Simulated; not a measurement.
# ScGa2S3: a trial structure relaxed, part 2 of 4

Aim: relax ScGa2S3 from this start, CsAu3S2 type (P-3m1, No. 164), and see where it ends.

DFT PBE, scalar-relativistic, plane waves, PAW. Earlier steps stand in the parts before.

### 3 Coarse relaxation

input.yaml reads:

```yaml
crystal:
  lattice:
    - [5.7885864998, 0.0, 0.0]
    - [-2.8942932499, 5.0130629608, 0.0]
    - [0.0, 0.0, 4.7490339115]
  atoms:
    - { symbol: Sc, position: [0.0, 0.0, 0.5] }
    - { symbol: Ga, position: [0.6666666667, 0.3333333333, 0.293] }
    - { symbol: Ga, position: [0.3333333333, 0.6666666667, 0.707] }
    - { symbol: S, position: [0.5, 0.0, 0.0] }
    - { symbol: S, position: [0.0, 0.5, 0.0] }
    - { symbol: S, position: [0.5, 0.5, 0.0] }
basis:
  ecutwfc: 420
kpoints:
  mp_grid: { grid: [3, 3, 4] }
hamiltonian:
  xc: pbe
scf:
  occupations: { method: gaussian, width: 0.1 }
  lower_state_search: "off"
output:
  forces: true
  stress: true
  eigenvalues: true
relax:
  adjacent_minimum: "off"
  f_tol: 0.04
  max_steps: 70
  cell: { stress_tol: 0.4 }
```

Run with:

```bash
$ dft run input.yaml --threads 1 --pin off --max-ram 2560MiB --backend cpu --events-out ev --progress --plain --runs-dir out
```

Output:

```text
Warning: RAYON_NUM_THREADS=1 ignored (pool sized by the plan → 1); use --threads N
Engine: dft, x86_64-unknown-linux-gnu
Pseudopotentials: kind: paw
Pseudopotential: Sc, paw, valence charge 11, recommended cutoff 420 eV (normal), Sc.paw
Pseudopotential: Ga, paw, valence charge 13, recommended cutoff 420 eV (normal), Ga.paw
Pseudopotential: S, paw, valence charge 6, recommended cutoff 420 eV (normal), S.paw
Functional definition: PBE
  parameter kappa = 0.804
  parameter beta = 0.06672455060314922
  exchange = pbe_x(kappa = kappa, mu = beta*pi^2/3)
  correlation = pbe_c(beta = beta)
Crystal: 6 atoms, lattice volume = 137.810 Å³
Basis set: ecut = 420 eV, 2691 PW (Γ), exchange–correlation on 80×80×64 points (8 copies of the dense FFT grid, shifted against one another)
Bands: 34, of which v1, the nominal top of the filled ones, is band 28 counted from 1 (27 counted from 0)
Symmetry: 12 space group operations
Space group: P-3m1 (ITA 164), of the structure as read, at distance tolerance 5.2e-5 Å
k-points: 10 of 36
Non-local potential: Sc, projectors of the file, l = 0: 3, l = 1: 2, l = 2: 3, l = 3: 1
Non-local potential: Ga, projectors of the file, l = 0: 2, l = 1: 2, l = 2: 3, l = 3: 1
Non-local potential: S, projectors of the file, l = 0: 2, l = 1: 2, l = 2: 2
PAW form: soft (Blöchl's): semilocal exchange-correlation on the pseudo side does not see the compensation charge
PAW one-centre angular grid: Sc, 590 points (default); XC on 64 Gauss nodes
PAW one-centre angular grid: Ga, 590 points (default); XC on 64 Gauss nodes
PAW one-centre angular grid: S, 110 points (default); XC on 64 Gauss nodes
Initial density: superposition of atomic densities (neutral atoms: chi_scale 0, normalization atom), corrected by the library's trained network
Initial wavefunctions: pseudopotential atomic-orbital guess
Functional: x = pbe(κ = 0.804, μ = 0.2195149727645171), c = pbe(β = 0.06672455060314922)
SCF iter   1: F=—  HF=-12404.006042 eV  |F-HF|=—  |Δ(HF+E_count)|=         —  Δρ=5.50e-3  dr2=4.72e-2  ethr=1.77e-3  ⟨swp⟩=5.3  Hψ=1428  notcnv=0
preconditioner: auto → Kerker (q_TF=auto, 2.341 Å⁻¹)  [metal: Δε(μ)=0.062 eV  Ē_g=10.476 eV  σ=0.100 eV  W_gap=0.34  n_scr=26 (ndim 8)  ℏωp=21.7 eV  f_vac=0.003  D(μ)=10.38/eV (n_scr^D=130)]
SCF iter   2: F=—  HF=-12404.002087 eV  |F-HF|=—  |Δ(HF+E_count)|=   3.95e-3  Δρ=2.77e-3  dr2=1.37e-2  ethr=8.57e-5  ⟨swp⟩=1.0  Hψ=420  notcnv=0
SCF iter   3: F=—  HF=-12404.000858 eV  |F-HF|=—  |Δ(HF+E_count)|=   1.23e-3  Δρ=9.23e-4  dr2=1.96e-3  ethr=2.50e-5  ⟨swp⟩=2.1  Hψ=389  notcnv=0  defer=1
SCF iter   4: F=—  HF=-12404.000742 eV  |F-HF|=—  |Δ(HF+E_count)|=   1.16e-4  Δρ=3.57e-4  dr2=2.52e-4  ethr=3.57e-6  ⟨swp⟩=2.6  Hψ=616  notcnv=0  defer=1
SCF iter   5: F=—  HF=-12404.000784 eV  |F-HF|=—  |Δ(HF+E_count)|=   4.17e-5  Δρ=2.41e-4  dr2=9.18e-5  ethr=4.57e-7  ⟨swp⟩=2.0  Hψ=586  notcnv=0  defer=1
SCF iter   6: F=—  HF=-12404.000742 eV  |F-HF|=—  |Δ(HF+E_count)|=   4.22e-5  Δρ=8.94e-5  dr2=2.71e-5  ethr=1.67e-7  ⟨swp⟩=2.0  Hψ=560  notcnv=0  defer=1
SCF iter   7: F=—  HF=-12404.000750 eV  |F-HF|=—  |Δ(HF+E_count)|=   7.85e-6  Δρ=2.07e-5  dr2=6.58e-7  ethr=4.92e-8  ⟨swp⟩=1.5  Hψ=348  notcnv=0  defer=1
SCF iter   8: F=-12404.000750 eV  HF=-12404.000750 eV  |F-HF|=3.87e-8  |Δ(HF+E_count)|=   1.61e-7  Δρ=7.96e-6  dr2=9.75e-8  ethr=1.82e-10  ⟨swp⟩=3.8  Hψ=1429  notcnv=0
SCF 1 converged in 8 iterations: F = -12404.000750 eV  dr2 = 9.75e-8
relax step   1: F+E_penalty+E_count = -12404.00074972 eV  Δ(F+E_penalty+E_count) = +0.000e0 eV  max|allowed force component| = 4.377e0 eV/Å  Δτ_max = 0.0000 Å  P = +9.906 GPa  Ω = 137.810 Å³  (8 SCF iters, dr2 threshold 1.00e-7 eV, accepted)
Crystal: 6 atoms, lattice volume = 136.391 Å³
Basis set: ecut = 420 eV, 2679 PW (Γ), exchange–correlation on 80×80×64 points (8 copies of the dense FFT grid, shifted against one another)
Initial density: handed on by an earlier stage of this run
Initial wavefunctions: those handed on with the density
iter 1 solved again at ethr=1.01e-3 eV; its pass at ethr=3.10e-3 eV (dr2=5.56e-1 eV) is discarded
SCF iter   1: F=—  HF=-12405.222405 eV  |F-HF|=—  |Δ(HF+E_count)|=         —  Δρ=1.57e-2  dr2=5.49e-1  ethr=1.01e-3  ⟨swp⟩=1.0  Hψ=1908  notcnv=0
preconditioner: auto → Kerker (q_TF=auto, 2.345 Å⁻¹)  [metal: Δε(μ)=0.029 eV  Ē_g=10.146 eV  σ=0.100 eV  W_gap=0.16  n_scr=26 (ndim 8)  ℏωp=21.8 eV  f_vac=0.000  D(μ)=9.49/eV (n_scr^D=118)]
SCF iter   2: F=—  HF=-12405.194442 eV  |F-HF|=—  |Δ(HF+E_count)|=   2.80e-2  Δρ=8.07e-3  dr2=1.73e-1  ethr=9.98e-4  ⟨swp⟩=1.1  Hψ=341  notcnv=0
SCF iter   3: F=—  HF=-12405.186495 eV  |F-HF|=—  |Δ(HF+E_count)|=   7.95e-3  Δρ=1.62e-3  dr2=2.60e-3  ethr=3.14e-4  ⟨swp⟩=2.3  Hψ=541  notcnv=0
SCF iter   4: F=—  HF=-12405.183827 eV  |F-HF|=—  |Δ(HF+E_count)|=   2.67e-3  Δρ=9.91e-4  dr2=1.13e-3  ethr=4.73e-6  ⟨swp⟩=2.8  Hψ=631  notcnv=0
SCF iter   5: F=—  HF=-12405.183858 eV  |F-HF|=—  |Δ(HF+E_count)|=   3.11e-5  Δρ=3.77e-4  dr2=1.52e-4  ethr=2.05e-6  ⟨swp⟩=2.3  Hψ=577  notcnv=0
SCF iter   6: F=—  HF=-12405.183979 eV  |F-HF|=—  |Δ(HF+E_count)|=   1.21e-4  Δρ=1.03e-4  dr2=2.11e-5  ethr=2.77e-7  ⟨swp⟩=2.9  Hψ=633  notcnv=0
SCF iter   7: F=—  HF=-12405.183985 eV  |F-HF|=—  |Δ(HF+E_count)|=   6.15e-6  Δρ=2.56e-5  dr2=1.27e-6  ethr=3.84e-8  ⟨swp⟩=3.0  Hψ=649  notcnv=0
SCF iter   8: F=-12405.183985 eV  HF=-12405.183985 eV  |F-HF|=1.93e-8  |Δ(HF+E_count)|=   4.35e-7  Δρ=9.23e-6  dr2=6.60e-8  ethr=1.09e-9  ⟨swp⟩=6.6  Hψ=1599  notcnv=0
SCF 2 converged in 8 iterations: F = -12405.183985 eV  dr2 = 6.60e-8
relax step   2: F+E_penalty+E_count = -12405.18398543 eV  Δ(F+E_penalty+E_count) = -1.183e0 eV  max|allowed force component| = 2.446e0 eV/Å  Δτ_max = 0.1947 Å  P = +4.122 GPa  Ω = 136.391 Å³  energy of the carried Pulay correction = +2.568e-4 eV  (8 SCF iters, dr2 threshold 6.00e-7 eV, accepted)
Crystal: 6 atoms, lattice volume = 132.553 Å³
Basis set: ecut = 420 eV, 2571 PW (Γ), exchange–correlation on 80×80×64 points (8 copies of the dense FFT grid, shifted against one another)
iter 1 solved again at ethr=1.13e-3 eV; its pass at ethr=3.10e-3 eV (dr2=6.19e-1 eV) is discarded
SCF iter   1: F=—  HF=-12405.866611 eV  |F-HF|=—  |Δ(HF+E_count)|=         —  Δρ=1.53e-2  dr2=6.14e-1  ethr=1.13e-3  ⟨swp⟩=1.0  Hψ=1801  notcnv=0
preconditioner: auto → Kerker (q_TF=auto, 2.356 Å⁻¹)  [metal: Δε(μ)=0.064 eV  Ē_g=10.173 eV  σ=0.100 eV  W_gap=0.35  n_scr=26 (ndim 8)  ℏωp=22.1 eV  f_vac=0.000  D(μ)=7.71/eV (n_scr^D=70)]
SCF iter   2: F=—  HF=-12405.829547 eV  |F-HF|=—  |Δ(HF+E_count)|=   3.71e-2  Δρ=7.85e-3  dr2=1.83e-1  ethr=1.12e-3  ⟨swp⟩=1.2  Hψ=342  notcnv=0
SCF iter   3: F=—  HF=-12405.816344 eV  |F-HF|=—  |Δ(HF+E_count)|=   1.32e-2  Δρ=1.27e-3  dr2=3.26e-3  ethr=3.33e-4  ⟨swp⟩=1.1  Hψ=341  notcnv=0
SCF iter   4: F=—  HF=-12405.817002 eV  |F-HF|=—  |Δ(HF+E_count)|=   6.58e-4  Δρ=6.16e-4  dr2=3.24e-4  ethr=5.93e-6  ⟨swp⟩=2.0  Hψ=574  notcnv=0
SCF iter   5: F=—  HF=-12405.816516 eV  |F-HF|=—  |Δ(HF+E_count)|=   4.85e-4  Δρ=2.52e-4  dr2=6.39e-5  ethr=5.89e-7  ⟨swp⟩=3.0  Hψ=652  notcnv=0
SCF iter   6: F=—  HF=-12405.816591 eV  |F-HF|=—  |Δ(HF+E_count)|=   7.46e-5  Δρ=7.12e-5  dr2=1.31e-5  ethr=1.16e-7  ⟨swp⟩=2.7  Hψ=621  notcnv=0
SCF iter   7: F=—  HF=-12405.816592 eV  |F-HF|=—  |Δ(HF+E_count)|=   7.25e-7  Δρ=2.98e-5  dr2=2.72e-6  ethr=2.39e-8  ⟨swp⟩=2.4  Hψ=563  notcnv=0
SCF iter   8: F=-12405.816592 eV  HF=-12405.816592 eV  |F-HF|=1.34e-8  |Δ(HF+E_count)|=   9.14e-8  Δρ=9.33e-6  dr2=2.84e-7  ethr=1.09e-9  ⟨swp⟩=7.0  Hψ=1787  notcnv=0
SCF 3 converged in 8 iterations: F = -12405.816592 eV  dr2 = 2.84e-7
relax step   3: F+E_penalty+E_count = -12405.81659186 eV  Δ(F+E_penalty+E_count) = -6.326e-1 eV  max|allowed force component| = 1.461e0 eV/Å  Δτ_max = 0.1947 Å  P = +1.119 GPa  Ω = 132.553 Å³  energy of the carried Pulay correction = +9.649e-4 eV  (8 SCF iters, dr2 threshold 6.00e-7 eV, accepted)
[... from here on, the SCF cycles and remarks between the steps are left out ...]
relax step   4: F+E_penalty+E_count = -12406.21086265 eV  Δ(F+E_penalty+E_count) = -3.943e-1 eV  max|allowed force component| = 7.583e-1 eV/Å  Δτ_max = 0.1948 Å  P = -0.231 GPa  Ω = 127.266 Å³  energy of the carried Pulay correction = +1.974e-3 eV  (9 SCF iters, dr2 threshold 6.00e-7 eV, accepted)
relax step   5: F+E_penalty+E_count = -12406.41308399 eV  Δ(F+E_penalty+E_count) = -2.022e-1 eV  max|allowed force component| = 3.389e-1 eV/Å  Δτ_max = 0.2000 Å  P = -0.249 GPa  Ω = 122.105 Å³  energy of the carried Pulay correction = +2.999e-3 eV  (8 SCF iters, dr2 threshold 6.00e-7 eV, accepted)
relax step   6: F+E_penalty+E_count = -12406.46876583 eV  Δ(F+E_penalty+E_count) = -5.568e-2 eV  max|allowed force component| = 3.237e-2 eV/Å  Δτ_max = 0.1861 Å  P = +1.454 GPa  Ω = 116.677 Å³  energy of the carried Pulay correction = +4.121e-3 eV  (8 SCF iters, dr2 threshold 6.00e-7 eV, accepted)
relax step   7: F+E_penalty+E_count = -12406.47892787 eV  Δ(F+E_penalty+E_count) = -1.016e-2 eV  max|allowed force component| = 6.418e-2 eV/Å  Δτ_max = 0.0162 Å  P = +0.588 GPa  Ω = 118.638 Å³  energy of the carried Pulay correction = +3.710e-3 eV  (7 SCF iters, dr2 threshold 6.00e-7 eV, accepted)
relax step   8: F+E_penalty+E_count = -12406.48703950 eV  Δ(F+E_penalty+E_count) = -8.112e-3 eV  max|allowed force component| = 9.624e-3 eV/Å  Δτ_max = 0.0334 Å  P = +0.046 GPa  Ω = 119.827 Å³  energy of the carried Pulay correction = +3.464e-3 eV  (7 SCF iters, dr2 threshold 6.00e-7 eV, accepted)
relax step   9: F+E_penalty+E_count = -12406.49372405 eV  Δ(F+E_penalty+E_count) = -6.685e-3 eV  max|allowed force component| = 9.042e-2 eV/Å  Δτ_max = 0.0338 Å  P = -0.106 GPa  Ω = 120.453 Å³  energy of the carried Pulay correction = +3.335e-3 eV  (8 SCF iters, dr2 threshold 6.00e-7 eV, accepted)
relax step  10: F+E_penalty+E_count = -12406.50915511 eV  Δ(F+E_penalty+E_count) = -1.543e-2 eV  max|allowed force component| = 4.010e-3 eV/Å  Δτ_max = 0.0366 Å  P = -0.045 GPa  Ω = 120.877 Å³  energy of the carried Pulay correction = +3.249e-3 eV  (7 SCF iters, dr2 threshold 6.00e-7 eV, accepted)
relax step  11: F+E_penalty+E_count = -12407.16294993 eV  Δ(F+E_penalty+E_count) = -6.538e-1 eV  max|allowed force component| = 1.838e-1 eV/Å  Δτ_max = 0.0700 Å  P = -0.774 GPa  Ω = 122.254 Å³  energy of the carried Pulay correction = +2.968e-3 eV  (10 SCF iters, dr2 threshold 6.00e-7 eV, accepted)
relax step  12: F+E_penalty+E_count = -12407.81024775 eV  Δ(F+E_penalty+E_count) = -6.473e-1 eV  max|allowed force component| = 2.630e-1 eV/Å  Δτ_max = 0.0040 Å  P = +1.092 GPa  Ω = 119.660 Å³  energy of the carried Pulay correction = +3.499e-3 eV  (9 SCF iters, dr2 threshold 6.00e-7 eV, accepted)
relax step  13: F+E_penalty+E_count = -12408.35010103 eV  Δ(F+E_penalty+E_count) = -5.399e-1 eV  max|allowed force component| = 2.782e-1 eV/Å  Δτ_max = 0.0054 Å  P = -0.285 GPa  Ω = 122.608 Å³  energy of the carried Pulay correction = +2.897e-3 eV  (8 SCF iters, dr2 threshold 6.00e-7 eV, accepted)
relax step  14: F+E_penalty+E_count = -12408.36207026 eV  Δ(F+E_penalty+E_count) = -1.197e-2 eV  max|allowed force component| = 5.826e-2 eV/Å  Δτ_max = 0.0965 Å  P = +1.212 GPa  Ω = 120.132 Å³  energy of the carried Pulay correction = +3.401e-3 eV  (7 SCF iters, dr2 threshold 6.00e-7 eV, accepted)
relax step  15: F+E_penalty+E_count = -12408.37380672 eV  Δ(F+E_penalty+E_count) = -1.174e-2 eV  max|allowed force component| = 4.417e-3 eV/Å  Δτ_max = 0.0143 Å  P = +0.116 GPa  Ω = 121.730 Å³  energy of the carried Pulay correction = +3.075e-3 eV  (7 SCF iters, dr2 threshold 6.00e-7 eV, accepted)
relax step  16: F+E_penalty+E_count = -12408.38156580 eV  Δ(F+E_penalty+E_count) = -7.759e-3 eV  max|allowed force component| = 4.365e-3 eV/Å  Δτ_max = 0.0000 Å  P = +0.245 GPa  Ω = 121.730 Å³  stress off target by 4.90e-1 GPa  SCF on the basis re-selected at this cell (its energy is not comparable with the rows above)  (7 SCF iters)
relax step  17: F+E_penalty+E_count = -12408.38275477 eV  Δ(F+E_penalty+E_count) = -1.189e-3 eV  max|allowed force component| = 3.661e-4 eV/Å  Δτ_max = 0.0011 Å  P = +0.070 GPa  Ω = 122.170 Å³  energy of the carried Pulay correction = -9.016e-5 eV  (6 SCF iters, dr2 threshold 6.00e-7 eV, accepted)
iter 1 solved again at ethr=6.20e-7 eV; its pass at ethr=3.10e-3 eV (dr2=3.41e-4 eV) is discarded
SCF iter   1: F=—  HF=-12408.382467 eV  |F-HF|=—  |Δ(HF+E_count)|=         —  Δρ=1.27e-4  dr2=4.21e-7  ethr=6.20e-7  ⟨swp⟩=2.4  Hψ=2093  notcnv=0
eigensolver tolerance schedule: the retry pair's looser diagonalisation over-reported the residual by 809.47 of it (diagonalisation noise at 0.19 of the residual, at the tolerance the schedule requests for it); recorded, not acted on — ethr = c·dr2/N_el stays at c = 1.0e-1
preconditioner: auto → Resta (q_TF=auto, 2.388 Å⁻¹)  ε∞=5.7  [insulator: Δε(μ)=0.107 eV  Ē_g=10.583 eV  σ=0.100 eV  W_gap=0.55  n_scr=32 (ndim 8)  ℏωp=23.0 eV  f_vac=0.000  D(μ)=5.54/eV (n_scr^D=44)  ε∞_Penn≈5.7]
SCF iter   2: F=—  HF=-12408.382769 eV  |F-HF|=—  |Δ(HF+E_count)|=   3.02e-4  Δρ=6.41e-5  dr2=1.11e-7  ethr=7.65e-10  ⟨swp⟩=2.3  Hψ=610  notcnv=0
SCF iter   3: F=—  HF=-12408.382823 eV  |F-HF|=—  |Δ(HF+E_count)|=   5.42e-5  Δρ=8.17e-6  dr2=7.13e-9  ethr=2.02e-10  ⟨swp⟩=2.0  Hψ=513  notcnv=0
iter 4 did not close the SCF: its close was put off for the readings that it lacked (scf_convergence_deferred on its scf_iter line)
SCF iter   4: F=-12408.382824 eV  HF=-12408.382824 eV  |F-HF|=4.37e-11  |Δ(HF+E_count)|=   8.27e-7  Δρ=5.12e-7  dr2=4.12e-10  ethr=1.30e-11  ⟨swp⟩=2.1  Hψ=556  notcnv=0
iter 5 did not close the SCF: its close was put off for the readings that it lacked (scf_convergence_deferred on its scf_iter line)
SCF iter   5: F=-12408.382824 eV  HF=-12408.382824 eV  |F-HF|=9.82e-11  |Δ(HF+E_count)|=    0.00e0  Δρ=2.87e-7  dr2=1.29e-10  ethr=1.00e-12  ⟨swp⟩=1.0  Hψ=340  notcnv=0
SCF iter   6: F=-12408.382824 eV  HF=-12408.382824 eV  |F-HF|=3.64e-12  |Δ(HF+E_count)|=  1.27e-10  Δρ=6.16e-8  dr2=5.26e-12  ethr=1.00e-12  ⟨swp⟩=2.0  Hψ=855  notcnv=0
SCF 18 converged in 6 iterations: F = -12408.382824 eV  dr2 = 5.26e-12
relax step  18: F+E_penalty+E_count = -12408.38282428 eV  Δ(F+E_penalty+E_count) = -6.950e-5 eV  max|allowed force component| = 3.611e-4 eV/Å  Δτ_max = 0.0000 Å  P = +0.070 GPa  Ω = 122.170 Å³  stress off target by 1.06e-1 GPa  SCF on the basis re-selected at this cell (its energy is not comparable with the rows above)  (6 SCF iters)
basis re-selected at this cell: Δ(F+E_penalty+E_count) = -6.950e-5 eV, ΔP = +0.000 GPa vs the last step (what re-selecting the basis moved, of the pressure what is left beyond the Pulay correction that the steps carried, after the strain that the cell walked since its last selection, with what the two solves' SCF thresholds leave and, on support functions, any second-order correction that the steps lacked; it is no measure of the basis error at this ecutwfc). This SCF's stress stands 1.06e-1 GPa from its target on what of the cell is left free (relax.cell.stress_tol is 4.00e-1 GPa) and its largest allowed force component is 3.61e-4 eV/Å (relax.f_tol is 4.00e-2 eV/Å): within both
SCF converged after 6 iterations
Free energy (F): -12408.382824 eV
Harris-Foulkes:  -12408.382824 eV  (|F-HF|=3.64e-12)
Internal energy: -12408.355106 eV  (E = F + TS)
E sigma→0 (E₀):  -12408.368965 eV
Entropy (-TS):   -0.027718 eV (-4.620 meV/atom)
Fermi energy:    8.401501 eV
--- Per-component energies (eV) ---
  E_band       = -273.075517
  E_kinetic    = 809.958160
  E_local      = -5513.150629  (includes V_loc(G=0)·N_el)
  E_nonlocal   = 1020.914602
  E_hartree    = 2435.680563
  E_xc         = -532.388813
  E_vxc        = -505.614462  (∫ρ·V_xc dr)
  E_paw        = -6735.779066  (= ΣΔE_a)
  E_vpaw       = -956.544165  (= ΣTr[D̂ρ^β])
  E_aug_tail   = -0.000232  (compensation charges beyond the density's cutoff)
  E_ewald      = -3893.589693
  E_smearing   = -0.027718  (= −TS)
  E_closure    = 0.000000  (closes the sum)
  Σ components = -12408.382824   (vs F -12408.382824, Δ=0.00e0)
--- Forces (eV/Å), atoms counted from 1 ---
  atom   1  Sc     0.00000000     0.00000000     0.00000000
  atom   2  Ga     0.00000000     0.00000000     0.00036114
  atom   3  Ga    -0.00000000    -0.00000000    -0.00036114
  atom   4  S      0.00000000    -0.00000000     0.00000000
  atom   5  S      0.00000000     0.00000000     0.00000000
  atom   6  S     -0.00000000    -0.00000000     0.00000000
  max |Σ_I F_I| component: 9.25e-18 eV/Å
--- Stress (GPa, compression-positive) ---
        0.106317       0.000000      -0.000000
        0.000000       0.106317      -0.000000
       -0.000000      -0.000000      -0.001439
  P = ⅓ Tr σ = 0.0704 GPa (0.704 kbar)
--- Band table (eV; the first three rows and the last of 10) ---
  k-point 0: bands = ["-42.9949", "-21.6986", "-21.6986", "-21.2264", "-6.7994", "-6.6862", "-6.6862", "-6.6009", "-6.5674", "-6.5674", "-6.5628", "-6.5628", "-6.5356", "-6.5356", "-6.3030", "-4.4345", "-4.4345", "-0.5982", "3.1788", "3.1788", "5.6385", "6.5062", "6.8133", "6.8133", "6.9753", "7.1874", "7.4143", "7.4143", "8.5082", "8.5082", "8.6771", "9.6559", "9.6559", "11.9767"]
  k-point 1: bands = ["-42.9884", "-21.6915", "-21.6915", "-21.3008", "-6.7537", "-6.7537", "-6.5880", "-6.5880", "-6.5799", "-6.5770", "-6.5770", "-6.5607", "-6.5607", "-6.5292", "-5.9248", "-3.9048", "-3.9048", "0.1238", "1.9808", "3.7787", "3.7787", "4.7717", "4.7717", "7.0089", "7.1429", "7.1429", "7.4697", "7.7227", "8.8771", "8.8771", "9.0659", "9.2848", "9.2848", "9.7692"]
  k-point 2: bands = ["-42.9819", "-21.6844", "-21.6844", "-21.3743", "-6.8272", "-6.8272", "-6.6166", "-6.6166", "-6.5869", "-6.5869", "-6.5547", "-6.5547", "-6.4832", "-6.4593", "-5.1789", "-3.2598", "-3.2598", "-0.1800", "1.6319", "2.9864", "2.9864", "3.8518", "4.6237", "4.6237", "7.6376", "7.6376", "7.7949", "9.0491", "9.0491", "9.0631", "9.0631", "9.2302", "9.2302", "9.5481"]
  k-point 9: bands = ["-42.9819", "-21.6844", "-21.6844", "-21.3743", "-6.8349", "-6.7496", "-6.7496", "-6.6112", "-6.5981", "-6.5736", "-6.5736", "-6.5430", "-6.4686", "-6.4686", "-4.3632", "-4.3632", "-3.2767", "0.7687", "0.7687", "2.8712", "3.8263", "3.8263", "5.1329", "6.3538", "6.3538", "6.9124", "7.1648", "7.1648", "8.6643", "8.6643", "8.6975", "8.9133", "8.9133", "11.2112"]
--- Relaxed structure (16 steps of the walk, 16 accepted, 2 SCFs on fresh bases) ---
  F+E_penalty+E_count = -12408.38282428 eV   max|allowed force component| = 3.611e-4 eV/Å   (the final SCF, on the basis selected at the relaxed cell)
  cell:  # Å, volume = 122.1698 Å³
    - [6.495864571581158, -1.4101138468953346e-32, -1.2900765164193275e-16]
    - [-3.247932285790579, 5.625583738532602, 6.450382582096638e-17]
    - [-1.0583960566427495e-16, -6.418892684097626e-34, 3.3431755390675932]
  atoms:
    - { symbol: Sc, position: [1.5407439555097887e-33, 3.9018512535302054e-36, 0.4999999999999999] }
    - { symbol: Ga, position: [0.6666666666666666, 0.33333333333333326, 0.49997804447921435] }
    - { symbol: Ga, position: [0.3333333333333333, 0.6666666666666667, 0.5000219555207853] }
    - { symbol: S, position: [0.5, 9.414466742492178e-35, 9.740779610079398e-19] }
    - { symbol: S, position: [1.7305473971898692e-34, 0.5, 9.740779610079398e-19] }
    - { symbol: S, position: [0.5, 0.5, 9.740779610079398e-19] }
```

It took 97 s on 1 thread of Intel Xeon at 2.70GHz, shared host; peak memory 0.44 GiB.

Step by step:

```
step  energy from step 1 (eV/cell)  largest force component (eV/Å)  pressure (GPa)  volume (Å³)
   1                        0.0000                          4.3772            9.91       137.81
   2                       -1.1832                          2.4461            4.12       136.39
   3                       -1.8158                          1.4614            1.12       132.55
   4                       -2.2101                          0.7583           -0.23       127.27
   5                       -2.4123                          0.3389           -0.25       122.10
   6                       -2.4680                          0.0324            1.45       116.68
   7                       -2.4782                          0.0642            0.59       118.64
   8                       -2.4863                          0.0096            0.05       119.83
   9                       -2.4930                          0.0904           -0.11       120.45
  10                       -2.5084                          0.0040           -0.04       120.88
  11                       -3.1622                          0.1838           -0.77       122.25
  12                       -3.8095                          0.2630            1.09       119.66
  13                       -4.3494                          0.2782           -0.28       122.61
  14                       -4.3613                          0.0583            1.21       120.13
  15                       -4.3731                          0.0044            0.12       121.73
  16                       -4.3808                          0.0044            0.25       121.73
  17                       -4.3820                          0.0004            0.07       122.17
  18                       -4.3821                          0.0004            0.07       122.17
```

Step 1 is the start. Steps 16, 18 each repeat the geometry before them on a plane-wave basis chosen anew, so the energy can jump there without any move.

|  | before | after | change |
| --- | --- | --- | --- |
| a (Å) | 5.789 | 6.496 | +12.2 % |
| b (Å) | 5.789 | 6.496 | +12.2 % |
| c (Å) | 4.749 | 3.343 | -29.6 % |
| volume (Å³/atom) | 22.97 | 20.36 | -11.3 % |
| shortest distance (Å) | 2.175 | 2.512 | +15.5 % |
| space group (0.01 Å) | P-3m1 | P6/mmm | changed |

(Part 2 of 4 ends here.)
